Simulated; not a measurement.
# NbPO4: a trial structure relaxed, part 4 of 4

Aim: relax a trial structure of NbPO4 and see where it ends.

DFT PBE, scalar-relativistic, plane waves, PAW. The steps go on from the part before.

## 5. Changed: xc_grid 2, occupations.method tetrahedron, width left out

input.yaml

```yaml
crystal:
  lattice:
    - [0.0, 3.8746126322, 3.8746126322]
    - [3.8746126322, 0.0, 3.8746126322]
    - [3.8746126322, 3.8746126322, 0.0]
  atoms:
    - { symbol: Nb, position: [0.0, 0.0, 0.0] }
    - { symbol: P, position: [0.5, 0.5, 0.5], spin: 1.55 }
    - { symbol: O, position: [0.8627812037, 0.8627812037, 0.4116563888], spin: -0.44 }
    - { symbol: O, position: [0.8627812037, 0.4116563888, 0.8627812037], spin: -0.44 }
    - { symbol: O, position: [0.4116563888, 0.8627812037, 0.8627812037], spin: -0.44 }
    - { symbol: O, position: [0.8627812037, 0.8627812037, 0.8627812037], spin: -0.44 }
basis:
  ecutwfc: 420
  xc_grid: 2
kpoints:
  mp_grid: { grid: [8, 8, 8] }
hamiltonian:
  xc: pbe
scf:
  occupations: { method: tetrahedron }
output:
  forces: true
  eigenvalues: true
  stress: true
magnetization:
  spin_polarized: true
relax:
  adjacent_minimum: "off"
  f_tol: 0.01
  max_steps: 80
  cell: { stress_tol: 0.05 }
```

On the command line:

```
> dft run input.yaml --threads 1 --pin off --max-ram 2048MiB --backend cpu --events-out ev --progress --plain --runs-dir out
```

Log:

```text
Warning: relax: with tetrahedron occupations the Hellmann–Feynman forces and the energy need not agree along the walk (scf.occupations.method in the input reference, under Limitations); prefer a smearing scheme for the relaxation and re-run the relaxed geometry with tetrahedron occupations for the final energies/DOS
Warning: output.forces, output.stress, relax.cell or npt_langevin: where a Kohn–Sham band that disperses or a degenerate level is filled in part under the method tetrahedron, the forces or the stress that this run publishes need not agree with its energy (scf.occupations.method in the input reference, under Limitations); prefer a smearing scheme for the forces or the stress
Warning: RAYON_NUM_THREADS=1 ignored (pool sized by the plan → 1); use --threads N
Engine: dft, aarch64-unknown-linux-gnu
Pseudopotentials: kind: paw
Pseudopotential: Nb, paw, valence charge 13, recommended cutoff 420 eV (normal), Nb.paw
Pseudopotential: P, paw, valence charge 5, recommended cutoff 420 eV (normal), P.paw
Pseudopotential: O, paw, valence charge 6, recommended cutoff 420 eV (normal), O.paw
Functional definition: PBE
  parameter kappa = 0.804
  parameter beta = 0.06672455060314922
  exchange = pbe_x(kappa = kappa, mu = beta*pi^2/3)
  correlation = pbe_c(beta = beta)
Crystal: 6 atoms, lattice volume = 116.336 Å³
Basis set: ecut = 420 eV, 2229 PW (Γ), exchange–correlation on 80×80×80 points (8 copies of the dense FFT grid, shifted against one another)
Bands: 29, of which v1, the nominal top of the filled ones, is band 21 counted from 1 (20 counted from 0)
Symmetry: 24 space group operations
Space group: F-43m (ITA 216), of the structure as read, at distance tolerance 4.9e-5 Å
Magnetic group: BNS 216.74 (UNI 1576), of the structure as read, at distance tolerance 4.9e-5 Å
k-points: 29 of 512 (time reversal used)
Non-local potential: Nb, projectors of the file, l = 0: 3, l = 1: 2, l = 2: 2, l = 3: 1
Non-local potential: P, projectors of the file, l = 0: 2, l = 1: 2, l = 2: 2
Non-local potential: O, projectors of the file, l = 0: 2, l = 1: 2, l = 2: 1
PAW form: soft (Blöchl's): semilocal exchange-correlation on the pseudo side does not see the compensation charge
PAW one-centre angular grid: Nb, 590 points (default); XC on 64 Gauss nodes
PAW one-centre angular grid: P, 110 points (default); XC on 64 Gauss nodes
PAW one-centre angular grid: O, 110 points (default); XC on 64 Gauss nodes
Initial density: superposition of atomic densities (chi_scale 0.1, normalization cell, long waves kept (reshape's long-wave potential 0.03 eV rms))
Starting moments: Σ|m| = 3.31 μB on 5 of 6 sites
Initial wavefunctions: pseudopotential atomic-orbital guess
Functional: x = pbe(κ = 0.804, μ = 0.2195149727645171), c = pbe(β = 0.06672455060314922)
SCF iter   1: F=—  HF=-7572.173771 eV  |F-HF|=—  |Δ(HF+E_count)|=         —  Δρ=6.54e-2 (↑6.54e-2 ↓2.47e-2)  dr2=2.20e1  dr2_m=6.31e-1  M=0.000 μB ∫|m|=0.809 μB  β_m=0.30  ethr=3.10e-3  ⟨swp⟩=6.2  Hψ=7408  notcnv=0
preconditioner: auto → Resta (q_TF=auto, 2.302 Å⁻¹)  ε∞=5.1  [insulator: Δε(μ)=1.079 eV  Ē_g=9.893 eV  n_scr=26 (ndim 8)  ℏωp=20.1 eV  f_vac=0.100  ε∞_Penn≈5.1]
spin=Collinear: Resta preconditioning applied to the charge; magnetization (m = ρ↑ − ρ↓) channel mixes plain (no charge-response kernel on spin).
SCF iter   2: F=—  HF=-7569.197528 eV  |F-HF|=—  |Δ(HF+E_count)|=    2.98e0  Δρ=3.16e-2 (↑3.16e-2 ↓2.16e-2)  dr2=2.64e0  dr2_m=7.23e-2  M=-0.000 μB ∫|m|=3.180 μB  β_m=1.00  ethr=3.10e-3  ⟨swp⟩=2.6  Hψ=3348  notcnv=0  defer=139
preconditioner: auto → Kerker (q_TF=auto, 2.302 Å⁻¹)  [metal: no gap  n_scr=26 (ndim 8)  ℏωp=20.1 eV  f_vac=0.101]
spin=Collinear: Kerker preconditioning applied to the charge; magnetization (m = ρ↑ − ρ↓) channel mixes plain (no charge-response kernel on spin).
SCF iter   3: F=—  HF=-7568.985088 eV  |F-HF|=—  |Δ(HF+E_count)|=   2.12e-1  Δρ=1.29e-2 (↑1.29e-2 ↓1.20e-2)  dr2=8.55e-1  dr2_m=1.28e-3  M=0.000 μB ∫|m|=3.041 μB  β_m=0.30  ethr=3.10e-3  ⟨swp⟩=2.5  Hψ=2854  notcnv=0  defer=137
SCF iter   4: F=—  HF=-7568.919094 eV  |F-HF|=—  |Δ(HF+E_count)|=   6.60e-2  Δρ=1.29e-2 (↑1.29e-2 ↓5.46e-3)  dr2=3.87e-1  dr2_m=4.71e-2  M=0.000 μB ∫|m|=3.707 μB  β_m=1.00  ethr=2.04e-3  ⟨swp⟩=2.2  Hψ=2422  notcnv=0  defer=116
SCF iter   5: F=—  HF=-7569.049848 eV  |F-HF|=—  |Δ(HF+E_count)|=   1.31e-1  Δρ=2.21e-2 (↑2.21e-2 ↓5.19e-3)  dr2=1.91e0  dr2_m=8.16e-2  M=0.000 μB ∫|m|=2.803 μB  β_m=0.30  ethr=9.21e-4  ⟨swp⟩=2.1  Hψ=2676  notcnv=0  defer=116
SCF iter   6: F=—  HF=-7568.912530 eV  |F-HF|=—  |Δ(HF+E_count)|=   1.37e-1  Δρ=5.00e-3 (↑5.00e-3 ↓1.72e-3)  dr2=4.98e-2  dr2_m=9.56e-3  M=0.000 μB ∫|m|=3.669 μB  β_m=1.00  ethr=9.21e-4  ⟨swp⟩=2.1  Hψ=2487  notcnv=0  defer=118
SCF iter   7: F=—  HF=-7568.921005 eV  |F-HF|=—  |Δ(HF+E_count)|=   8.48e-3  Δρ=1.01e-3 (↑1.01e-3 ↓8.28e-4)  dr2=6.09e-3  dr2_m=2.78e-4  M=-0.000 μB ∫|m|=3.681 μB  β_m=1.00  ethr=1.18e-4  ⟨swp⟩=2.4  Hψ=2263  notcnv=0  defer=119
SCF iter   8: F=—  HF=-7568.929786 eV  |F-HF|=—  |Δ(HF+E_count)|=   8.78e-3  Δρ=1.98e-3 (↑1.98e-3 ↓1.13e-3)  dr2=2.03e-2  dr2_m=3.58e-4  M=0.000 μB ∫|m|=3.628 μB  β_m=0.30  ethr=1.45e-5  ⟨swp⟩=3.0  Hψ=2803  notcnv=0  defer=119
Mixer restart at iter 8: flushing history
spin-set hold released at iteration 8 (site moments contracting): the magnetisation degrees of freedom join the quasi-Newton model from the next iteration; the mixer history was flushed
SCF iter   9: F=—  HF=-7568.930893 eV  |F-HF|=—  |Δ(HF+E_count)|=   1.11e-3  Δρ=1.49e-3 (↑1.49e-3 ↓5.73e-4)  dr2=3.62e-3  dr2_m=5.91e-4  M=0.000 μB ∫|m|=3.735 μB  β_m=0.30  ethr=1.45e-5  ⟨swp⟩=2.5  Hψ=2655  notcnv=0  defer=119
SCF iter  10: F=—  HF=-7568.932468 eV  |F-HF|=—  |Δ(HF+E_count)|=   1.57e-3  Δρ=6.39e-4 (↑6.29e-4 ↓6.39e-4)  dr2=9.43e-4  dr2_m=2.19e-4  M=0.000 μB ∫|m|=3.721 μB  β_m=0.14  ethr=8.62e-6  ⟨swp⟩=2.1  Hψ=2034  notcnv=0  defer=119
SCF iter  11: F=—  HF=-7568.933632 eV  |F-HF|=—  |Δ(HF+E_count)|=   1.16e-3  Δρ=6.88e-4 (↑6.88e-4 ↓5.02e-4)  dr2=7.27e-4  dr2_m=2.46e-4  M=0.000 μB ∫|m|=3.740 μB  β_m=0.34  ethr=2.25e-6  ⟨swp⟩=2.8  Hψ=1975  notcnv=0  defer=119
SCF iter  12: F=—  HF=-7568.935998 eV  |F-HF|=—  |Δ(HF+E_count)|=   2.37e-3  Δρ=2.66e-4 (↑2.66e-4 ↓2.64e-4)  dr2=2.26e-4  dr2_m=5.40e-5  M=0.000 μB ∫|m|=3.773 μB  β_m=0.56  ethr=1.73e-6  ⟨swp⟩=3.4  Hψ=2869  notcnv=0  defer=119
SCF iter  13: F=—  HF=-7568.936768 eV  |F-HF|=—  |Δ(HF+E_count)|=   7.70e-4  Δρ=1.14e-4 (↑1.14e-4 ↓5.87e-5)  dr2=5.54e-5  dr2_m=5.04e-6  M=0.000 μB ∫|m|=3.796 μB  β_m=0.78  ethr=5.37e-7  ⟨swp⟩=3.8  Hψ=3187  notcnv=0  defer=125
SCF iter  14: F=—  HF=-7568.936767 eV  |F-HF|=—  |Δ(HF+E_count)|=   1.38e-6  Δρ=1.12e-4 (↑1.12e-4 ↓3.62e-5)  dr2=3.31e-5  dr2_m=4.81e-6  M=0.000 μB ∫|m|=3.794 μB  β_m=0.89  ethr=1.32e-7  ⟨swp⟩=3.2  Hψ=2600  notcnv=0  defer=125
SCF iter  15: F=—  HF=-7568.936783 eV  |F-HF|=—  |Δ(HF+E_count)|=   1.65e-5  Δρ=1.31e-5 (↑1.31e-5 ↓8.71e-6)  dr2=3.02e-7  dr2_m=6.72e-8  M=0.000 μB ∫|m|=3.793 μB  β_m=0.95  ethr=7.88e-8  ⟨swp⟩=3.3  Hψ=2665  notcnv=0  defer=125
SCF iter  16: F=—  HF=-7568.936784 eV  |F-HF|=—  |Δ(HF+E_count)|=   1.10e-6  Δρ=5.97e-6 (↑5.97e-6 ↓1.84e-6)  dr2=8.14e-8  dr2_m=8.97e-9  M=0.000 μB ∫|m|=3.793 μB  β_m=0.97  ethr=7.20e-10  ⟨swp⟩=3.6  Hψ=3288  notcnv=0  defer=125
SCF iter  17: F=—  HF=-7568.936785 eV  |F-HF|=—  |Δ(HF+E_count)|=   4.28e-7  Δρ=1.21e-6 (↑1.21e-6 ↓4.39e-7)  dr2=7.61e-9  dr2_m=2.97e-10  M=0.000 μB ∫|m|=3.793 μB  β_m=0.97  ethr=1.94e-10  ⟨swp⟩=2.7  Hψ=2474  notcnv=0  defer=125
SCF iter  18: F=—  HF=-7568.936785 eV  |F-HF|=—  |Δ(HF+E_count)|=   4.67e-8  Δρ=3.94e-7 (↑3.85e-7 ↓3.94e-7)  dr2=1.06e-9  dr2_m=5.19e-12  M=0.000 μB ∫|m|=3.793 μB  β_m=0.98  ethr=1.81e-11  ⟨swp⟩=2.3  Hψ=2342  notcnv=0  defer=125
SCF iter  19: F=—  HF=-7568.936785 eV  |F-HF|=—  |Δ(HF+E_count)|=   7.67e-8  Δρ=2.50e-7 (↑2.50e-7 ↓1.12e-7)  dr2=1.52e-10  dr2_m=6.79e-12  M=0.000 μB ∫|m|=3.793 μB  β_m=0.92  ethr=2.52e-12  ⟨swp⟩=3.0  Hψ=2738  notcnv=0  defer=125
SCF iter  20: F=-7568.936785 eV  HF=-7568.936785 eV  |F-HF|=1.82e-12  |Δ(HF+E_count)|=   1.38e-8  Δρ=3.99e-8 (↑3.99e-8 ↓2.59e-8)  dr2=4.80e-12  dr2_m=1.24e-13  M=0.000 μB ∫|m|=3.793 μB  ethr=1.00e-12  ⟨swp⟩=4.0  Hψ=4845  notcnv=0
SCF 1 converged in 20 iterations: F = -7568.936785 eV  dr2 = 4.80e-12
relax step   1: F+E_penalty+E_count = -7568.93678467 eV  Δ(F+E_penalty+E_count) = +0.000e0 eV  max|allowed force component| = 9.108e-3 eV/Å  Δτ_max = 0.0000 Å  P = +0.237 GPa  Ω = 116.336 Å³  (20 SCF iters, accepted)
[... 19 lines left out ...]
relax step   2: F+E_penalty+E_count = -7568.93566867 eV  Δ(F+E_penalty+E_count) = +1.116e-3 eV  max|allowed force component| = 2.621e-3 eV/Å  Δτ_max = 0.0020 Å  P = +0.062 GPa  Ω = 116.886 Å³  energy of the carried Pulay correction = -1.427e-3 eV  (11 SCF iters, accepted)
[... 13 lines left out ...]
relax step   3: F+E_penalty+E_count = -7568.93517748 eV  Δ(F+E_penalty+E_count) = +4.912e-4 eV  max|allowed force component| = 1.335e-4 eV/Å  Δτ_max = 0.0007 Å  P = +0.000 GPa  Ω = 117.076 Å³  energy of the carried Pulay correction = -1.920e-3 eV  (10 SCF iters, accepted)
[... 12 lines left out ...]
relax step   4: F+E_penalty+E_count = -7568.93710773 eV  Δ(F+E_penalty+E_count) = -1.930e-3 eV  max|allowed force component| = 5.133e-5 eV/Å  Δτ_max = 0.0000 Å  P = +0.030 GPa  Ω = 117.076 Å³  stress off target by 3.05e-2 GPa  SCF on the basis re-selected at this cell (its energy is not comparable with the rows above)  (8 SCF iters)
basis re-selected at this cell: Δ(F+E_penalty+E_count) = -1.930e-3 eV, ΔP = +0.030 GPa vs the last step (what re-selecting the basis moved, of the pressure what is left beyond the Pulay correction that the steps carried, after the strain that the cell walked since its last selection, with what the two solves' SCF thresholds leave and, on support functions, any second-order correction that the steps lacked; it is no measure of the basis error at this ecutwfc). This SCF's stress stands 3.05e-2 GPa from its target on what of the cell is left free (relax.cell.stress_tol is 5.00e-2 GPa) and its largest allowed force component is 5.13e-5 eV/Å (relax.f_tol is 1.00e-2 eV/Å): within both
SCF converged after 8 iterations
Stability not checked: this state was not tested for a lower state beside it, because cold or Methfessel-Paxton smearing, or corrected tetrahedra, fill the levels in a way that the test cannot read (fill_not_monotonic; see scf.lower_state_search)
Magnetization: 0.0000 μB (21.0000 up, 21.0000 down)
Absolute magnetization: 3.8278 μB (∫|ρ↑−ρ↓|, with the PAW one-centre terms)
Spin contamination: 1.4953 ħ² per cell (⟨S²⟩ above its minimum at these occupations)
Per-site moments (μB) at R_I (Å): [(0.03895199365065233, 0.7602255267558263), (1.4260797674287664, 1.3180548437755166), (-0.40772606081339346, 0.7602255267558266), (-0.40772606081339324, 0.7602255267558263), (-0.40772606081339346, 0.7602255267558263), (-0.4077260608133939, 0.760225526755827)]
Free energy (F): -7568.937108 eV
Harris-Foulkes:  -7568.937108 eV  (|F-HF|=4.18e-11)
Internal energy: -7568.936706 eV  (E = F + TS)
E sigma→0 (E₀):  -7568.937108 eV
Entropy (-TS):   -0.000401 eV (-0.067 meV/atom)
Fermi energy:    2.202673 eV
--- Per-component energies (eV) ---
  E_band       = -383.774962
  E_kinetic    = 1144.005178
  E_local      = -3752.613141  (includes V_loc(G=0)·N_el)
  E_nonlocal   = 345.110836
  E_hartree    = 1384.638644
  E_xc         = -522.043310
  E_vxc        = -636.295240  (∫ρ·V_xc dr)
  E_paw        = -4270.672094  (= ΣΔE_a)
  E_vpaw       = -253.269492  (= ΣTr[D̂ρ^β])
  E_aug_tail   = 0.009312  (compensation charges beyond the density's cutoff)
  E_ewald      = -1897.372131
  E_smearing   = -0.000401  (= −TS)
  E_closure    = 0.000000  (closes the sum)
  Σ components = -7568.937108   (vs F -7568.937108, Δ=0.00e0)
--- Forces (eV/Å), atoms counted from 1 ---
  atom   1  Nb     0.00000000    -0.00000000    -0.00000000
  atom   2  P     -0.00000000     0.00000000     0.00000000
  atom   3  O     -0.00005133    -0.00005133     0.00005133
  atom   4  O     -0.00005133     0.00005133    -0.00005133
  atom   5  O      0.00005133    -0.00005133    -0.00005133
  atom   6  O      0.00005133     0.00005133     0.00005133
  max |Σ_I F_I| component: 3.83e-16 eV/Å
--- Stress (GPa, compression-positive) ---
        0.030469       0.000000       0.000000
        0.000000       0.030469       0.000000
        0.000000       0.000000       0.030469
  P = ⅓ Tr σ = 0.0305 GPa (0.305 kbar)
--- Band table (eV; the first three rows and the last of 58) ---
  k-point 0 ↑: bands = ["-51.3877", "-27.8579", "-27.8579", "-27.8579", "-14.1926", "-13.0139", "-13.0139", "-13.0139", "-7.3895", "-0.6733", "-0.5335", "-0.5335", "-0.1404", "-0.1404", "-0.1404", "0.7851", "0.7851", "0.7851", "2.2141", "2.2141", "2.2141", "2.4389", "2.4389", "2.4389", "7.4670", "7.4670", "7.6742", "9.4886", "9.4886"]
[... 3 lines left out ...]
--- Relaxed structure (3 steps of the walk, 3 accepted, 1 SCFs on fresh bases) ---
  F+E_penalty+E_count = -7568.93710773 eV   max|allowed force component| = 5.133e-5 eV/Å   (the final SCF, on the basis selected at the relaxed cell)
  cell:  # Å, volume = 117.0764 Å³
    - [2.933819678315664e-34, 3.882812836983952, 3.882812836983952]
    - [3.882812836983952, -9.008458523783374e-34, 3.882812836983952]
    - [3.882812836983952, 3.882812836983952, -2.866146768503771e-35]
  atoms:
    - { symbol: Nb, position: [-9.327402723008814e-21, -1.3991104084511425e-20, 2.5650357488272687e-20] }
    - { symbol: P, position: [0.49999999999999994, 0.49999999999999994, 0.49999999999999994] }
    - { symbol: O, position: [0.862980803789239, 0.862980803789239, 0.4110575886322827] }
    - { symbol: O, position: [0.862980803789239, 0.4110575886322827, 0.8629808037892391] }
    - { symbol: O, position: [0.4110575886322827, 0.862980803789239, 0.8629808037892391] }
    - { symbol: O, position: [0.862980803789239, 0.862980803789239, 0.862980803789239] }
```

Run time: 71 s. Hardware: 1 thread of Arm Neoverse V2, shared host; peak memory 0.45 GiB.

```
    run     ending        energy change  pressure (GPa)  gap (eV)  abs. moment (μB)  force (eV/Å)  cycles  time
 step 4  converged                    0             0.0      0.00              3.81          0.00       -  80 s
variant  converged  +0.2 meV/atom (σ→0)             0.0      0.00              3.83          0.00      49  71 s
```

Changing the smearing leaves the energy as it was (+0.2 meV/atom).

## 6. Summary of results

What follows sums up all 4 parts. Changes of volume or cell count from the first structure of part 1.

```
                                                                       quantity                                                                      value
                                         symmetry at the end (tolerance 0.05 Å)                                                space group F-43m (No. 216)
                                                              conventional cell  a = 7.766 Å, b = 7.766 Å, c = 7.766 Å, α = 90.00°, β = 90.00°, γ = 90.00°
                                                                         volume                                                              19.51 Å³/atom
energy over the elements (uncorrected; H, N, O, F and Cl as molecules), black P                                                              -0.18 eV/atom
                                                                gap on the mesh                                                               none (metal)
                                                                   total moment                                                               0.00 μB/cell
```

The space group F-43m (No. 216) is kept, and the volume per atom grows by 66.5 % from the first guess. A negative formation energy is needed for stability but isn't enough; other structures and compounds were not set against it here. No finished test with a distortion of lower symmetry is shown, so the end may be a saddle point. Where forces pass 15 eV/Å atoms stand far too close, the PAW spheres overlap strongly and those numbers are rough. Other magnetic orders were not searched.
